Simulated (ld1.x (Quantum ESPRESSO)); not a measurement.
**An ultrasoft potential for Cl, from input to tests**

Task: generate the file, and judge it by its errors in other configurations, its logarithmic derivatives, its ghosts and its cutoff.

The numbers are computed with ld1.x (Quantum ESPRESSO) 7.5 (LDA (PZ), scalar-relativistic, spin-unpolarised reference atom).

### Step 1. Starting point

Typed settings, in words:

```json
{"element": "chlorine (Cl, Z = 17)", "type": "ultrasoft", "frozen core": "[Ne]", "valence charge": "7", "reference configuration": "3s2 3p4 (charge +1)", "partial waves": "3s (bound): rcut 0.85, rcutus 1.15 bohr; 3s channel at 2.75 Ry: rcut 0.85, rcutus 1.15 bohr; 3p (bound): rcut 0.95, rcutus 1.25 bohr; 3p channel at 4.45 Ry: rcut 0.95, rcutus 1.25 bohr", "local potential": "all-electron potential smoothed inside 1.10 bohr (lloc = -1)", "core correction": "Bessel-smoothed model core, default radius (core density twice the valence density)", "augmentation charge": "built from norm-conserving waves at rcut, not smoothed further"}
```

An earlier all-electron run gives the scale for the radii.

All-electron outer shells of the reference configuration (LDA (PZ), scalar-relativistic, ld1.x):

```
shell  level (eV)  outermost node (bohr)  outermost maximum (bohr)
   2p     -204.46                      –                      0.30
   3s      -32.06                   0.56                      1.26
   3p      -19.51                   0.53                      1.39
   3d       -4.08                      –                      2.21
```

### Step 2. The generation run

Cl.in

```
 &input
   title='Cl', zed=17., rel=1, dft='PZ', iswitch=3,
   config='[Ne] 3s2 3p4',
   nld=2, rlderiv=1.35, eminld=-4.0, emaxld=5.0, deld=0.02
 /
 &inputp
   pseudotype=3, tm=.true., lloc=-1, rcloc=1.10,
   nlcc=.true., new_core_ps=.true.,
   file_pseudopw='Cl.UPF', file_wfcaegen='ae.wfc', file_wfcncgen='nc.wfc', file_beta='beta', file_chi='chi', file_wfcusgen='us.wfc'
 /
4
3S  1  0   2.00   0.00  0.85  1.15  0.0
3S  1  0   0.00   2.75  0.85  1.15  0.0
3P  2  1   4.00   0.00  0.95  1.25  0.0
3P  2  1   0.00   4.45  0.95  1.25  0.0
 &test
   configts(1)='3s2 3p4'
 /
```

On the command line:

```
$ ld1.x < Cl.in > Cl.out
```

What the program wrote to Cl.out (without the banner and most projector matrices):

```text
     Program LD1 v.7.5
     --------------------------- All-electron run ----------------------------

     Cl
     scalar relativistic calculation

     atomic number is 17.00
     dft =PZ   lsd =0 sic =0 latt =0  beta=0.20 tr2=1.0E-14
     Exchange-correlation= PZ
                           (   1   1   0   0   0   0   0)
     mesh =1157 r(mesh) = 101.16842 a.u. xmin = -7.00 dx = 0.01250
     1 Ry =  13.60569312 eV, c = 137.03599908

     n l     nl                  e(Ry)          e(Ha)          e(eV)
     1 0     1S 1( 2.00)      -202.4911      -101.2455     -2755.0317
     2 0     2S 1( 2.00)       -19.4423        -9.7211      -264.5255
     2 1     2P 1( 6.00)       -15.0279        -7.5139      -204.4644
     3 0     3S 1( 2.00)        -2.3565        -1.1783       -32.0619
     3 1     3P 1( 4.00)        -1.4341        -0.7170       -19.5116

     final scf error:  4.3E-15 reached in  26 iterations

     Etot =    -919.204028 Ry,    -459.602014 Ha,  -12506.407922 eV

     Ekin =     922.688879 Ry,     461.344439 Ha,   12553.821734 eV
     Encl =   -2180.903545 Ry,   -1090.451773 Ha,  -29672.704369 eV
     Eh   =     391.702473 Ry,     195.851237 Ha,    5329.383644 eV
     Exc  =     -52.691835 Ry,     -26.345917 Ha,    -716.908931 eV

     normalization and overlap integrals

     s(1S/1S) =  1.000000  <r> =   0.0912  <r2> =    0.0112  r(max) =   0.0596
     s(2S/2S) =  1.000000  <r> =   0.4458  <r2> =    0.2362  r(max) =   0.3649
     s(2P/2P) =  1.000000  <r> =   0.4075  <r2> =    0.2070  r(max) =   0.3025
     s(3S/3S) =  1.000000  <r> =   1.4901  <r2> =    2.5703  r(max) =   1.2577
     s(3P/3P) =  1.000000  <r> =   1.7058  <r2> =    3.4410  r(max) =   1.3900

     ------------------------ End of All-electron run ------------------------

     --------------------- Generating US pseudopotential ---------------------

      Generating local potential from pseudized AE potential:
      Matching radius rcloc =   1.1000

      Local pseudo, rcloc= 1.096 Estimated cut-off energy=    19.76 Ry

      Computing core charge for nlcc:

       r > 0.79 : true rho core
      Core charge pseudized with two Bessel functions
      Integrated core pseudo-charge :   5.18

      Wfc   3S  rcut= 0.854  Using Troullier-Martins method
      Wfc-us  3S rcutus= 1.152  Estimated cut-off energy=    32.29 Ry

      Wfc   3S  rcut= 0.854  Using Troullier-Martins method
      Wfc-us  3S rcutus= 1.152  Estimated cut-off energy=    40.52 Ry

      Wfc   3P  rcut= 0.943  Using Troullier-Martins method
      Wfc-us  3P rcutus= 1.242  Estimated cut-off energy=    47.53 Ry

      Wfc   3P  rcut= 0.943  Using Troullier-Martins method
      Wfc-us  3P rcutus= 1.242  Estimated cut-off energy=    61.05 Ry

     ------------------- End of pseudopotential generation -------------------

     [... the all-electron block is printed once more ...]


     Computing logarithmic derivative in   1.34724
     Computing logarithmic derivative in   1.34724
     Computing the partial wave expansion
     R is outside the sphere for l=    0 j= 0.00
     R is outside the sphere for l=    0 j= 0.00
     R is outside the sphere for l=    1 j= 0.00
     R is outside the sphere for l=    1 j= 0.00

     ---------------------- Testing the pseudopotential ----------------------

     Cl
     scalar relativistic calculation

     atomic number is 17.00   valence charge is  7.00
     dft =PZ   lsd =0 sic =0 latt =0  beta=0.20 tr2=1.0E-14
     mesh =1157 r(mesh) = 101.16842 xmin = -7.00 dx = 0.01250

     n l     nl             e AE (Ry)        e PS (Ry)    De AE-PS (Ry)
     1 0     3S   1( 2.00)       -2.35650       -2.35652        0.00002
     2 1     3P   1( 4.00)       -1.43407       -1.43408        0.00001

     eps = 3.1E-18  iter =  4

     Etot =    -919.204028 Ry,    -459.602014 Ha,  -12506.407922 eV
     Etotps =   -41.353352 Ry,     -20.676676 Ha,    -562.641019 eV

     Ekin =      10.338065 Ry,       5.169033 Ha,     140.656545 eV
     Encl =     -60.095285 Ry,     -30.047643 Ha,    -817.638009 eV
     Ehrt =      19.871065 Ry,       9.935532 Ha,     270.359611 eV
     Ecxc =     -18.014282 Ry,      -9.007141 Ha,    -245.096798 eV
     (Ecc =     -12.292367 Ry,      -6.146183 Ha,    -167.246172 eV)
     Epseu=       6.547085 Ry,       3.273543 Ha,      89.077633 eV

     ---------------------- End of pseudopotential test ----------------------
```

It took 7.8 s on 1 thread, shared host. This counts the later configuration tests of the new file too.

Partial waves on a coarse radial grid (AE all-electron, PS pseudo):

```
r (bohr)    3s AE   3s PS
   0.062   0.2274  0.0223
   0.125  -0.0188  0.0467
   0.188  -0.2755  0.0746
   0.250  -0.4204  0.1068
   0.312  -0.4527  0.1448
   0.375  -0.3969  0.1899
   0.438  -0.2826  0.2418
   0.500  -0.1387  0.2990
   0.562   0.0175  0.3615
   0.625   0.1753  0.4292
   0.688   0.3233  0.4992
   0.750   0.4542  0.5686
   0.812   0.5679  0.6362
   0.875   0.6648  0.7008
   0.938   0.7432  0.7592
   1.000   0.8032  0.8087
   1.062   0.8475  0.8486
   1.125   0.8783  0.8783
   1.188   0.8961  0.8961
   1.250   0.9029  0.9029
   1.312   0.9005  0.9005
   1.375   0.8904  0.8904
   1.438   0.8738  0.8738
   1.500   0.8524  0.8524
   1.562   0.8270  0.8270
   1.625   0.7981  0.7981
```

### Step 3. Testing the new file in other configurations

Cl.test.in

```
 &input
   title='Cl', zed=17., rel=1, dft='PZ', iswitch=2,
   config='[Ne] 3s2 3p4'
 /
 &test
   file_pseudo='Cl.UPF', nconf=10,
   configts(1)='3s2 3p4',
   configts(2)='3s2 3p5',
   configts(3)='3s2 3p3',
   configts(4)='3s2 3p2',
   configts(5)='3s2 3p1',
   configts(6)='3s1 3p5',
   configts(7)='3s2 3p4.5',
   configts(8)='3s2 3p5.3',
   configts(9)='3s2 3p4', lsdts(9)=1,
   configts(10)='3s2 3p5', lsdts(10)=1
 /
```

On the command line:

```
$ ld1.x < Cl.test.in > Cl.test.out
```

Cl.test.out, the pseudopotential blocks:

```text
     ---------------------- Testing the pseudopotential ----------------------

     Cl
     scalar relativistic calculation

     atomic number is 17.00   valence charge is  7.00
     dft =PZ   lsd =0 sic =0 latt =0  beta=0.20 tr2=1.0E-14
     mesh =1157 r(mesh) = 101.16842 xmin = -7.00 dx = 0.01250

     n l     nl             e AE (Ry)        e PS (Ry)    De AE-PS (Ry)
     1 0     3S   1( 2.00)       -2.35650       -2.35652        0.00002
     2 1     3P   1( 4.00)       -1.43407       -1.43408        0.00001

     eps = 3.0E-18  iter =  4

     Etot =    -919.204028 Ry,    -459.602014 Ha,  -12506.407922 eV
     Etotps =   -41.353352 Ry,     -20.676676 Ha,    -562.641019 eV

     Ekin =      10.338065 Ry,       5.169033 Ha,     140.656545 eV
     Encl =     -60.095285 Ry,     -30.047643 Ha,    -817.638009 eV
     Ehrt =      19.871065 Ry,       9.935532 Ha,     270.359611 eV
     Ecxc =     -18.014282 Ry,      -9.007141 Ha,    -245.096798 eV
     (Ecc =     -12.292367 Ry,      -6.146183 Ha,    -167.246172 eV)
     Epseu=       6.547085 Ry,       3.273543 Ha,      89.077633 eV

     ---------------------- End of pseudopotential test ----------------------

     ---------------------- Testing the pseudopotential ----------------------

     Cl
     [...]
     n l     nl             e AE (Ry)        e PS (Ry)    De AE-PS (Ry)
     1 0     3S   1( 2.00)       -1.52098       -1.52107        0.00010
     2 1     3P   1( 5.00)       -0.63983       -0.64000        0.00017

     eps = 9.7E-15  iter = 14

     Etot =    -920.230930 Ry,    -460.115465 Ha,  -12520.379635 eV
     Etotps =   -42.380472 Ry,     -21.190236 Ha,    -576.615698 eV
     dEtot_ae =      -1.026902 Ry
     dEtot_ps =      -1.027120 Ry,   Delta E=       0.000218 Ry

     [...]
     ---------------------- End of pseudopotential test ----------------------

     ---------------------- Testing the pseudopotential ----------------------

     Cl
     [...]
     n l     nl             e AE (Ry)        e PS (Ry)    De AE-PS (Ry)
     1 0     3S   1( 2.00)       -3.29786       -3.29749       -0.00037
     2 1     3P   1( 3.00)       -2.33468       -2.33397       -0.00072

     eps = 3.3E-16  iter =  7

     Etot =    -917.327770 Ry,    -458.663885 Ha,  -12480.880132 eV
     Etotps =   -39.477241 Ry,     -19.738621 Ha,    -537.115228 eV
     dEtot_ae =       1.876258 Ry
     dEtot_ps =       1.876111 Ry,   Delta E=       0.000147 Ry

     [...]
     ---------------------- End of pseudopotential test ----------------------

     ---------------------- Testing the pseudopotential ----------------------

     Cl
     [...]
     n l     nl             e AE (Ry)        e PS (Ry)    De AE-PS (Ry)
     1 0     3S   1( 2.00)       -4.32494       -4.32377       -0.00117
     2 1     3P   1( 2.00)       -3.32330       -3.32105       -0.00225

     eps = 5.4E-15  iter =  9

     Etot =    -914.505764 Ry,    -457.252882 Ha,  -12442.484780 eV
     Etotps =   -36.656435 Ry,     -18.328218 Ha,    -498.736211 eV
     dEtot_ae =       4.698264 Ry
     dEtot_ps =       4.696917 Ry,   Delta E=       0.001348 Ry

     [...]
     ---------------------- End of pseudopotential test ----------------------

     ---------------------- Testing the pseudopotential ----------------------

     Cl
     [...]
     n l     nl             e AE (Ry)        e PS (Ry)    De AE-PS (Ry)
     1 0     3S   1( 2.00)       -5.42404       -5.42164       -0.00241
     2 1     3P   1( 1.00)       -4.38710       -4.38233       -0.00477

     eps = 6.8E-15  iter = 11

     Etot =    -910.656609 Ry,    -455.328305 Ha,  -12390.114366 eV
     Etotps =   -32.810440 Ry,     -16.405220 Ha,    -446.408774 eV
     dEtot_ae =       8.547419 Ry
     dEtot_ps =       8.542912 Ry,   Delta E=       0.004506 Ry

     [...]
     ---------------------- End of pseudopotential test ----------------------

     ---------------------- Testing the pseudopotential ----------------------

     Cl
     [...]
     n l     nl             e AE (Ry)        e PS (Ry)    De AE-PS (Ry)
     1 0     3S   1( 1.00)       -2.40330       -2.40464        0.00134
     2 1     3P   1( 5.00)       -1.47445       -1.47470        0.00026

     eps = 4.0E-15  iter =  5

     Etot =    -918.278374 Ry,    -459.139187 Ha,  -12493.813763 eV
     Etotps =   -40.427141 Ry,     -20.213570 Ha,    -550.039270 eV
     dEtot_ae =       0.925654 Ry
     dEtot_ps =       0.926211 Ry,   Delta E=      -0.000558 Ry

     [...]
     ---------------------- End of pseudopotential test ----------------------

     ---------------------- Testing the pseudopotential ----------------------

     Cl
     [...]
     n l     nl             e AE (Ry)        e PS (Ry)    De AE-PS (Ry)
     1 0     3S   1( 2.00)       -1.92373       -1.92381        0.00009
     2 1     3P   1( 4.50)       -1.02204       -1.02218        0.00014

     eps = 9.1E-15  iter = 10

     Etot =    -919.816841 Ry,    -459.908420 Ha,  -12514.745667 eV
     Etotps =   -41.966261 Ry,     -20.983131 Ha,    -570.980074 eV
     dEtot_ae =      -0.612813 Ry
     dEtot_ps =      -0.612909 Ry,   Delta E=       0.000096 Ry

     [...]
     ---------------------- End of pseudopotential test ----------------------

     ---------------------- Testing the pseudopotential ----------------------

     Cl
     [...]
     n l     nl             e AE (Ry)        e PS (Ry)    De AE-PS (Ry)
     1 0     3S   1( 2.00)       -1.29614       -1.29623        0.00008
     2 1     3P   1( 5.30)       -0.42695       -0.42711        0.00015

     eps = 5.5E-15  iter = 16

     Etot =    -920.390592 Ry,    -460.195296 Ha,  -12522.551944 eV
     Etotps =   -42.540198 Ry,     -21.270099 Ha,    -578.788882 eV
     dEtot_ae =      -1.186564 Ry
     dEtot_ps =      -1.186846 Ry,   Delta E=       0.000282 Ry

     [...]
     ---------------------- End of pseudopotential test ----------------------

     ---------------------- Testing the pseudopotential ----------------------

     Cl
     [...]
     n l     nl             e AE (Ry)        e PS (Ry)    De AE-PS (Ry)
     1 0     3S   1( 1.00)       -2.41572       -2.41567       -0.00005
     2 1     3P   1( 3.00)       -1.48859       -1.48849       -0.00010
     1 0     3S   2( 1.00)       -2.27347       -2.27377        0.00030
     2 1     3P   2( 1.00)       -1.35817       -1.35847        0.00030

     eps = 3.2E-16  iter =  6

     Etot =    -919.268705 Ry,    -459.634353 Ha,  -12507.287899 eV
     Etotps =   -41.417833 Ry,     -20.708917 Ha,    -563.518327 eV
     dEtot_ae =      -0.064677 Ry
     dEtot_ps =      -0.064481 Ry,   Delta E=      -0.000196 Ry

     [...]
     ---------------------- End of pseudopotential test ----------------------

     ---------------------- Testing the pseudopotential ----------------------

     Cl
     [...]
     n l     nl             e AE (Ry)        e PS (Ry)    De AE-PS (Ry)
     1 0     3S   1( 1.00)       -1.54928       -1.54933        0.00005
     2 1     3P   1( 3.00)       -0.66499       -0.66510        0.00012
     1 0     3S   2( 1.00)       -1.48747       -1.48764        0.00017
     2 1     3P   2( 2.00)       -0.61024       -0.61049        0.00025

     eps = 6.6E-15  iter = 12

     Etot =    -920.244599 Ry,    -460.122300 Ha,  -12520.565618 eV
     Etotps =   -42.394110 Ry,     -21.197055 Ha,    -576.801246 eV
     dEtot_ae =      -1.040571 Ry
     dEtot_ps =      -1.040758 Ry,   Delta E=       0.000186 Ry

     [...]
     ---------------------- End of pseudopotential test ----------------------
```

The tests as a table, with energies relative to 3s2 3p4. Spin-polarised rows fill open shells by Hund's rule and count from the unpolarised reference. The frozen-core shift comes from a second all-electron run, not shown, with the core orbitals held at their reference shape; it is that run's ΔE less the relaxed one.

| valence configuration | charge | ΔE all-electron (eV) | error AE − PS (meV) | frozen-core shift (meV) |
| --- | --- | --- | --- | --- |
| 3s2 3p5 | 0 | -13.972 | +3.0 | +0.5 |
| 3s2 3p3 | +2 | 25.528 | +2.0 | +4.5 |
| 3s2 3p2 | +3 | 63.923 | +18 | +26 |
| 3s2 3p1 | +4 | 116.294 | +61 | +87 |
| 3s1 3p5 | +1 | 12.594 | -7.6 | +0.1 |
| 3s2 3p4.5 | +0.5 | -8.338 | +1.3 | +0.1 |
| 3s2 3p5.3 | -0.3 | -16.144 | +3.8 | +0.7 |
| 3s2 3p4 (spin-polarised) | +1 | -0.880 | -2.7 | +0.9 |
| 3s2 3p5 (spin-polarised) | 0 | -14.158 | +2.5 | +0.7 |

### Step 4. Does it scatter like the atom?

Taken from the files of the generation run. The phase is arctan(r·u′/u) with u = r·R, unwrapped, with energies in Ry. A pole is an energy at which the radial function vanishes at the test radius. The pseudo phase is shifted by a multiple of π to meet the all-electron one at the reference energy. Levels narrower than the energy grid can be missing from the poles. The last column is the largest difference on the grid between −1 and +1 Ry.

```tsv
channel	radius (bohr)	reference (Ry)	poles AE	poles PS	window around the reference with phases within 0.05 rad (Ry)	largest difference near zero (rad)
s	1.35	-2.36	none	4.36	below 4.4	0.000
p	1.35	-1.43	none	none	the whole range	0.001
```

Phases (rad) along the scan:

| E (Ry) | p AE | p PS | s AE | s PS |
| --- | --- | --- | --- | --- |
| -4.00 | 0.982 | 0.981 | 0.671 | 0.670 |
| -3.52 | 0.907 | 0.905 | 0.483 | 0.482 |
| -3.04 | 0.806 | 0.805 | 0.228 | 0.228 |
| -2.56 | 0.668 | 0.667 | -0.086 | -0.086 |
| -2.08 | 0.476 | 0.476 | -0.413 | -0.413 |
| -1.60 | 0.215 | 0.215 | -0.692 | -0.692 |
| -1.12 | -0.108 | -0.108 | -0.902 | -0.902 |
| -0.64 | -0.439 | -0.439 | -1.055 | -1.055 |
| -0.16 | -0.718 | -0.719 | -1.167 | -1.167 |
| 0.32 | -0.926 | -0.928 | -1.250 | -1.250 |
| 0.80 | -1.077 | -1.078 | -1.314 | -1.314 |
| 1.28 | -1.186 | -1.187 | -1.365 | -1.365 |
| 1.76 | -1.268 | -1.269 | -1.407 | -1.407 |
| 2.24 | -1.331 | -1.332 | -1.441 | -1.441 |
| 2.72 | -1.381 | -1.382 | -1.471 | -1.471 |
| 3.20 | -1.422 | -1.423 | -1.496 | -1.497 |
| 3.68 | -1.456 | -1.457 | -1.518 | -1.521 |
| 4.16 | -1.486 | -1.486 | -1.538 | -1.547 |
| 4.64 | -1.511 | -1.511 | -1.556 | -4.661 |

### Step 5. Cutoff and ghost test in a Bessel basis

A separate test, outside the generator: the pseudo-atom's Hamiltonian at the reference potential is diagonalised in spherical Bessel functions j_l(qr) that vanish at 20 bohr, with q² up to the cutoff.

All-electron valence levels (Ry): 3s -2.3565, 3p -1.4341. The lowest levels of each channel (Ry) by cutoff; the last column sums, over occupied levels, occupation times the distance from the level at 400 Ry. A positive value at high cutoff is not a bound level.

| cutoff (Ry) | s #1 | p #1 | d #1 | f #1 | Σ f·Δε (mRy) |
| --- | --- | --- | --- | --- | --- |
| 8 | -2.2316 | -1.3481 | -0.2186 | -0.0445 | 594.6 |
| 12 | -2.2736 | -1.4178 | -0.2339 | -0.0445 | 231.8 |
| 18 | -2.3276 | -1.4334 | -0.2472 | -0.0445 | 61.5 |
| 25 | -2.3489 | -1.4340 | -0.2535 | -0.0445 | 16.3 |
| 30 | -2.3544 | -1.4340 | -0.2563 | -0.0445 | 5.1 |
| 40 | -2.3559 | -1.4340 | -0.2590 | -0.0445 | 2.3 |
| 50 | -2.3561 | -1.4341 | -0.2598 | -0.0445 | 1.6 |
| 60 | -2.3564 | -1.4341 | -0.2600 | -0.0445 | 0.7 |
| 80 | -2.3565 | -1.4342 | -0.2601 | -0.0445 | 0.4 |
| 400 | -2.3567 | -1.4342 | -0.2601 | -0.0445 | 0.0 |

The sum stays within 10 mRy from 30 Ry and within 1 mRy from 60 Ry. The sum leaves out empty levels, which can need more. Ghost test: no level below the all-electron spectrum of its channel (s, p, d, f tested).

### Step 6. Summary of results

| quantity | value |
| --- | --- |
| cutoffs for 10 and 1 mRy, occupied levels | 30 Ry and 60 Ry |
| bound ghosts | none found |
| largest test error (AE − PS), unpolarised tests | +61 meV, for 3s2 3p1 |
| largest phase difference near zero energy, channels read | 0.001 rad |
| lowest eigenvalue of the overlap (Bessel basis) | 0.576 (s) |

What this shows: The worst unpolarised test, 3s2 3p1, is off by 61 meV on 116.3 eV; by total energies transferability rates as fair. That test lies far up in energy; among those under 40 eV, nearer to bonding, the largest error is 7.6 meV. The potential is soft on the atom at that tolerance: the looser tolerance needs 30 Ry. The slowest occupied level is 3s: taken alone it needs 35 Ry to come within 1 mRy, against 18 Ry for 3p. No bound ghost shows below the valence levels. Near zero energy the phases of the channels with partial waves agree within 0.001 rad. These are tests on the free atom; a crystal test is still owed.
